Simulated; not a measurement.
# SrZrC4: one candidate structure

Where does SrZrC4 go from the start given, RbAlF4 type (P4/mmm, No. 123)?

Program: an electronic-structure code. Level of theory: DFT PBE, scalar-relativistic, plane waves, PAW. These are calculated values, not measurements.

1 further run of the same task is left out (it didn't finish).

**1. Starting point**

Symmetry: P4/mmm, No. 123, tetragonal system. The conventional cell has a = 3.484 Å, b = 3.484 Å, c = 6.006 Å, α = 90.00°, β = 90.00°, γ = 90.00°. Around Sr (site symmetry 4/mmm) lie 8 C at 2.80 Å. Zr (site symmetry 4/mmm) has 6 C at 1.66 to 1.74 Å in its first shell of neighbours. C (site symmetry mmm) has 2 Zr at 1.74 Å in its first shell of neighbours. C (site symmetry 4mm) is surrounded by 1 Zr at 1.66 Å.

As a file:

```cif
data_structure
_symmetry_space_group_name_H-M 'P4/mmm'
_symmetry_Int_Tables_number 123
_cell_length_a 3.4844
_cell_length_b 3.4844
_cell_length_c 6.0058
_cell_angle_alpha 90.000
_cell_angle_beta 90.000
_cell_angle_gamma 90.000
_cell_volume 72.92
loop_
_atom_site_label
_atom_site_type_symbol
_atom_site_symmetry_multiplicity
_atom_site_Wyckoff_symbol
_atom_site_fract_x
_atom_site_fract_y
_atom_site_fract_z
_atom_site_occupancy
Sr1 Sr 1 d 0.50000 0.50000 0.50000 1
Zr1 Zr 1 a 0.00000 0.00000 0.00000 1
C1 C 2 f 0.50000 0.00000 0.00000 1
C2 C 2 g 0.00000 0.00000 0.27700 1
```

**2. Quick check of gap, pressure and forces**

The input, input.yaml:

```yaml
crystal:
  lattice:
    - [3.4843853046, 0.0, 0.0]
    - [0.0, 3.4843853046, 0.0]
    - [0.0, 0.0, 6.0058170254]
  atoms:
    - { symbol: Sr, position: [0.5, 0.5, 0.5] }
    - { symbol: Zr, position: [0.0, 0.0, 0.0] }
    - { symbol: C, position: [0.5, 0.0, 0.0] }
    - { symbol: C, position: [0.0, 0.5, 0.0] }
    - { symbol: C, position: [0.0, 0.0, 0.277] }
    - { symbol: C, position: [0.0, 0.0, 0.723] }
basis:
  ecutwfc: 420
kpoints:
  mp_grid: { grid: [6, 6, 4] }
hamiltonian:
  xc: pbe
scf:
  occupations: { method: gaussian, width: 0.1 }
  lower_state_search: "off"
output:
  forces: true
  stress: true
  eigenvalues: true
```

Launch:

```sh
dft run input.yaml --threads 1 --pin off --max-ram 2560MiB --backend cpu --events-out ev --progress --plain --runs-dir out
```

What it wrote (excerpt; [...] marks lines left out):

```text
Warning: RAYON_NUM_THREADS=1 ignored (pool sized by the plan → 1); use --threads N
[...]
Pseudopotentials: kind: paw
Pseudopotential: Sr, paw, valence charge 10, recommended cutoff 420 eV (normal), Sr.paw
Pseudopotential: Zr, paw, valence charge 12, recommended cutoff 420 eV (normal), Zr.paw
Pseudopotential: C, paw, valence charge 4, recommended cutoff 420 eV (normal), C.paw
Functional definition: PBE
[...]
Crystal: 6 atoms, lattice volume = 72.916 Å³
Basis set: ecut = 420 eV, 1409 PW (Γ), exchange–correlation on 48×48×90 points (8 copies of the dense FFT grid, shifted against one another)
Bands: 25, of which v1, the nominal top of the filled ones, is band 19 counted from 1 (18 counted from 0)
Symmetry: 16 space group operations
[...]
SCF converged after 8 iterations
Free energy (F): -8706.248943 eV
[...]
E sigma→0 (E₀):  -8706.239646 eV
Entropy (-TS):   -0.018594 eV (-3.099 meV/atom)
Fermi energy:    11.439207 eV
[...]
--- Forces (eV/Å), atoms counted from 1 ---
  atom   1  Sr    -0.00000000     0.00000000     0.00000000
  atom   2  Zr    -0.00000000     0.00000000     0.00000000
  atom   3  C      0.00000000     0.00000000     0.00000000
  atom   4  C      0.00000000     0.00000000     0.00000000
  atom   5  C      0.00000000     0.00000000    11.57781480
  atom   6  C      0.00000000     0.00000000   -11.57781480
[...]
--- Stress (GPa, compression-positive) ---
       87.679330       0.000000       0.000000
        0.000000      87.679330       0.000000
        0.000000       0.000000      83.306494
  P = ⅓ Tr σ = 86.2217 GPa (862.217 kbar)
--- Band table (eV; the first three rows and the last of 30) ---
[... band rows left out ...]
[...]
```

Run time: 3.7 s. Hardware: 1 thread of Arm Neoverse V1, shared host; peak memory 0.35 GiB.

From the probe: pressure 86.2 GPa, largest force 11.58 eV/Å, gap on this mesh none (metal). Stress or forces are large, so a loose relaxation on a coarse mesh comes first.

[end of part 1 of 3]
